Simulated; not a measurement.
# C₃H₉NSi: geometry optimisation

Aim: relax C₃H₉NSi at this level.

Program: an electronic-structure code. Level of theory: RHF/def2-SVP. These are calculated values, not measurements.

### 1 The system as given

SMILES `CN1C[SiH2]C1`, 14 atoms, charge 0, spin multiplicity 1.

Atoms are counted from 1 here; the program's logs count them from 0.

Bond lengths: C1–N2 1.444 Å, C1–H6 1.125 Å, C1–H7 1.110 Å, C1–H8 1.110 Å, N2–C3 1.475 Å, N2–C5 1.475 Å, C3–Si4 1.912 Å, C3–H9 1.111 Å, C3–H10 1.124 Å, Si4–C5 1.912 Å, Si4–H11 1.505 Å, Si4–H12 1.503 Å, C5–H13 1.111 Å, C5–H14 1.124 Å. Angles: N2–C1–H6 113.1°, N2–C1–H7 110.1°, N2–C1–H8 110.1°, H6–C1–H7 107.8°, H6–C1–H8 107.8°, H7–C1–H8 107.8°, C1–N2–C3 117.7°, C1–N2–C5 117.6°, C3–N2–C5 103.8°, N2–C3–Si4 86.2°, N2–C3–H9 114.0°, N2–C3–H10 113.6°, Si4–C3–H9 121.7°, Si4–C3–H10 111.9°, H9–C3–H10 108.2°, C3–Si4–C5 74.8°, C3–Si4–H11 119.3°, C3–Si4–H12 115.1° and more.

Coordinates:

```
C    -0.4016    1.7608   -0.3475
N     0.2745    0.5039   -0.1251
C     0.1444   -0.1173    1.2067
Si    0.5797   -1.7645    0.3391
C    -0.0115   -0.6018   -1.0588
H    -1.5196    1.6824   -0.2539
H    -0.0523    2.5175    0.3858
H    -0.1723    2.1429   -1.3642
H     0.8065    0.3278    1.9793
H    -0.9079   -0.1171    1.6032
H    -0.2214   -2.9982    0.6580
H     2.0434   -2.1035    0.3109
H     0.5311   -0.5285   -2.0252
H    -1.1062   -0.7336   -1.2795
```

### 2 Relaxation

input.yaml reads:

```yaml
crystal:
  periodic: [false, false, false]
  atoms:
    - { symbol: C, position_ang: [-0.40157, 1.760838, -0.347478] }
    - { symbol: "N", position_ang: [0.274506, 0.503869, -0.125062] }
    - { symbol: C, position_ang: [0.144358, -0.117287, 1.206657] }
    - { symbol: Si, position_ang: [0.579688, -1.764469, 0.33906] }
    - { symbol: C, position_ang: [-0.011517, -0.601812, -1.058797] }
    - { symbol: H, position_ang: [-1.519568, 1.682362, -0.253923] }
    - { symbol: H, position_ang: [-0.052303, 2.517475, 0.38582] }
    - { symbol: H, position_ang: [-0.172252, 2.142941, -1.364172] }
    - { symbol: H, position_ang: [0.806516, 0.327832, 1.979321] }
    - { symbol: H, position_ang: [-0.907853, -0.11706, 1.603213] }
    - { symbol: H, position_ang: [-0.221447, -2.99816, 0.657986] }
    - { symbol: H, position_ang: [2.043361, -2.103451, 0.310939] }
    - { symbol: H, position_ang: [0.531069, -0.528541, -2.025168] }
    - { symbol: H, position_ang: [-1.106189, -0.733638, -1.279497] }
basis:
  gaussian: { orbitals: def2-SVP }
hamiltonian:
  xc: hf
output:
  forces: true
relax:
  f_tol: 0.003
  max_steps: 120
```

Started as:

```
$ dft run input.yaml --threads 1 --pin off --max-ram 2560MiB --backend cpu --events-out ev --progress --plain --runs-dir out
```

The log of the run, cut to the lines that bear on the results:

```text
Warning: RAYON_NUM_THREADS=1 ignored (pool sized by the plan → 1); use --threads N
[...]
Functional definition: HF
[...]
1329 factors; integrals over basis functions are off by at most 5.0e-4 eV
[...]
mean field -12570.43359156 eV, -461.9549139440 hartree, gradient 2.3e-5 eV, S^2 0.000000; 0 other end points of the search recorded, 0 dependent functions left out
[...]
reference -12570.43359156 eV, -461.9549139440 hartree; 24, 24 occupied and 95, 95 virtual orbitals, 1329 factors
relax step   1: F+E_penalty+E_count = -12570.43359156 eV  Δ(F+E_penalty+E_count) = +0.000e0 eV  max|allowed force component| = 7.529e-1 eV/Å  Δτ_max = 0.0000 Å  (34 SCF iters, accepted)
[...]
relax step   3: F+E_penalty+E_count = -12570.50953387 eV  Δ(F+E_penalty+E_count) = -4.853e-3 eV  max|allowed force component| = 5.080e-2 eV/Å  Δτ_max = 0.0221 Å  (26 SCF iters, accepted)
[...]
relax step   5: F+E_penalty+E_count = -12570.50999732 eV  Δ(F+E_penalty+E_count) = -1.492e-4 eV  max|allowed force component| = 1.467e-2 eV/Å  Δτ_max = 0.0080 Å  (24 SCF iters, accepted)
[...]
relax step   7: F+E_penalty+E_count = -12570.51006284 eV  Δ(F+E_penalty+E_count) = -5.537e-6 eV  max|allowed force component| = 1.010e-2 eV/Å  Δτ_max = 0.0037 Å  (23 SCF iters, accepted)
[...]
relax step   8: F+E_penalty+E_count = -12570.51007535 eV  Δ(F+E_penalty+E_count) = -1.251e-5 eV  max|allowed force component| = 4.285e-3 eV/Å  Δτ_max = 0.0030 Å  (24 SCF iters, accepted)
[...]
reference -12570.51007724 eV, -461.9577247409 hartree; 24, 24 occupied and 95, 95 virtual orbitals, 1329 factors
Total energy: -12570.51007724 eV, -461.9577247409 hartree
Atom 0 at    -0.425540     1.748332    -0.343141 Å, force    -0.000364    -0.000654     0.000176 eV/Å
Atom 1 at     0.253331     0.502388    -0.123319 Å, force     0.000416     0.001255    -0.000211 eV/Å
Atom 2 at     0.159093    -0.114380     1.202175 Å, force    -0.000317    -0.000662     0.000001 eV/Å
Atom 3 at     0.565540    -1.756213     0.338305 Å, force     0.000404    -0.000059    -0.000005 eV/Å
Atom 4 at     0.003681    -0.597792    -1.057922 Å, force    -0.000364    -0.000667     0.000224 eV/Å
Atom 5 at    -1.519826     1.660666    -0.249150 Å, force     0.000328     0.000087    -0.000037 eV/Å
Atom 6 at    -0.083813     2.492757     0.378254 Å, force     0.000109     0.000209     0.000141 eV/Å
Atom 7 at    -0.202168     2.124572    -1.343093 Å, force     0.000083     0.000122    -0.000208 eV/Å
Atom 8 at     0.837964     0.324550     1.935866 Å, force    -0.000111     0.000163    -0.000111 eV/Å
Atom 9 at    -0.860209    -0.090437     1.618998 Å, force     0.000150    -0.000016     0.000144 eV/Å
Atom 10 at    -0.243826    -2.957656     0.650932 Å, force     0.000174     0.000069    -0.000022 eV/Å
Atom 11 at     1.996173    -2.133873     0.320703 Å, force    -0.000546     0.000046     0.000045 eV/Å
Atom 12 at     0.568087    -0.514874    -1.988728 Å, force    -0.000103     0.000163     0.000043 eV/Å
Atom 13 at    -1.061688    -0.717141    -1.310979 Å, force     0.000141    -0.000057    -0.000180 eV/Å
Dipole moment:    -0.133250    -0.047735     0.019375 e Å
```

Wall time 20 s (1 thread of Intel Xeon 6975P-C (Granite Rapids), shared host); peak memory 0.28 GiB.

Energy and force along the way:

```csv
step,energy from step 1 (eV),largest force component (eV/Å)
1,0.0000,0.7529
2,-0.0711,0.1838
3,-0.0759,0.0508
4,-0.0763,0.0094
5,-0.0764,0.0147
6,-0.0765,0.0109
7,-0.0765,0.0101
8,-0.0765,0.0043
9,-0.0765,0.0013
```

Bonds that changed most:

```csv
bond,before (Å),after (Å),change (Å)
Si4–H11,1.505,1.482,-0.023
C3–H10,1.124,1.101,-0.023
C5–H14,1.124,1.101,-0.023
Si4–H12,1.503,1.480,-0.023
C1–H6,1.125,1.102,-0.023
C5–H13,1.111,1.092,-0.019
C3–H9,1.111,1.092,-0.019
C1–H8,1.110,1.091,-0.019
```

### 3 Results

| quantity | value |
| --- | --- |
| energy gained | 0.0765 eV |
| root mean square move | 0.041 Å |
| dipole moment | 0.69 D |

**Reading.** Bond lengths: C1–N2 1.436 Å, C1–H6 1.102 Å, C1–H7 1.091 Å, C1–H8 1.091 Å, N2–C3 1.465 Å, N2–C5 1.465 Å, C3–Si4 1.899 Å, C3–H9 1.092 Å, C3–H10 1.101 Å, Si4–C5 1.899 Å, Si4–H11 1.482 Å, Si4–H12 1.480 Å, C5–H13 1.092 Å, C5–H14 1.101 Å. Angles: N2–C1–H6 112.8°, N2–C1–H7 110.0°, N2–C1–H8 110.0°, H6–C1–H7 108.0°, H6–C1–H8 108.0°, H7–C1–H8 107.8°, C1–N2–C3 118.3°, C1–N2–C5 118.3°, C3–N2–C5 104.5°, N2–C3–Si4 86.5°, N2–C3–H9 113.5°, N2–C3–H10 113.1°, Si4–C3–H9 121.3°, Si4–C3–H10 112.9°, H9–C3–H10 108.2°, C3–Si4–C5 75.2°, C3–Si4–H11 119.2°, C3–Si4–H12 115.7° and more. No frequencies were computed here.
